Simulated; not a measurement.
# BClGeH5N, SMILES N[B](Cl)[GeH3]: a rigid torsion scan

With the DFT code, driven from Python.

Notebook, run cell by cell (the value of a cell's last expression is shown):

**Cell 1**
```python
import dft as az
from ase import Atoms
```

**Cell 2**
```python
BASIS = "def2-SVP"
XC = "hf"
FORCE_TOL = 0.02

atoms = Atoms(["N", "B", "Cl", "Ge", "H", "H", "H", "H", "H"], positions=[
    [0.5059, 1.5275, -0.7373],
    [0.8111, 0.2644, -0.0569],
    [2.5434, -0.1186, 0.3069],
    [-0.5601, -1.0338, 0.4503],
    [-0.0569, 1.3173, -1.6403],
    [-0.2135, 2.0923, -0.1283],
    [0.0318, -2.2763, 1.1443],
    [-1.3529, -1.4758, -0.8285],
    [-1.6202, -0.3433, 1.4728],
])
```

**Cell 3**
```python
first = (
    az.Crystal.molecule_from_ase(atoms).calculation()
    .basis(gaussian=BASIS)
    .functional(XC)
    .accuracy("medium")
    .scf(lower_state_search="standard")
    .relax(force_tolerance=FORCE_TOL, max_steps=80)
)
atoms.positions = first.run(threads=1, pin="off").report["positions_ang"]
```

**Cell 4**
```python
start = atoms.get_dihedral(2, 1, 0, 4)
energies = {}
for turn in range(0, 360, 40):
    turned = atoms.copy()
    turned.set_dihedral(2, 1, 0, 4, start + turn, indices=[0, 4, 5])
    calc = (
        az.Crystal.molecule_from_ase(turned).calculation()
        .basis(gaussian=BASIS)
        .functional(XC)
        .accuracy("medium")
        .scf(lower_state_search="standard")
    )
    energies[round((start + turn) % 360)] = calc.run(threads=1, pin="off").report["free_energy_ev"]
floor = min(energies.values())
print("dihedral Cl2-B1-N0-H4 (deg)   E - E(min) (eV)")
for angle, e in sorted(energies.items()):
    print(f"{angle:8d} {(e - floor):14.3f}  " + "#" * int(30 * (e - floor) / max(max(energies.values()) - floor, 1e-9)))
```
Output:
```text
dihedral Cl2-B1-N0-H4 (deg)   E - E(min) (eV)
      20          0.126  ##
      60          0.921  #####################
     100          1.267  ##############################
     140          0.473  ###########
     180          0.000
     220          0.471  ###########
     260          1.266  #############################
     300          0.923  #####################
     340          0.127  ###
```

The lowest point is at 180° and the highest at 100°, 1.267 eV (122.2 kJ/mol) above it, with the rest of the molecule held.

The settings weren't tested for convergence. The scan is rigid and the energies are electronic, in a modest basis. With rigid groups the curve can differ much from the relaxed path, the start wasn't checked as a minimum of this torsion, and equivalent turns needn't return to the same energy. The whole script took 72 s on 1 thread of Arm Neoverse V2 (shared host), peak memory 0.3 GiB.
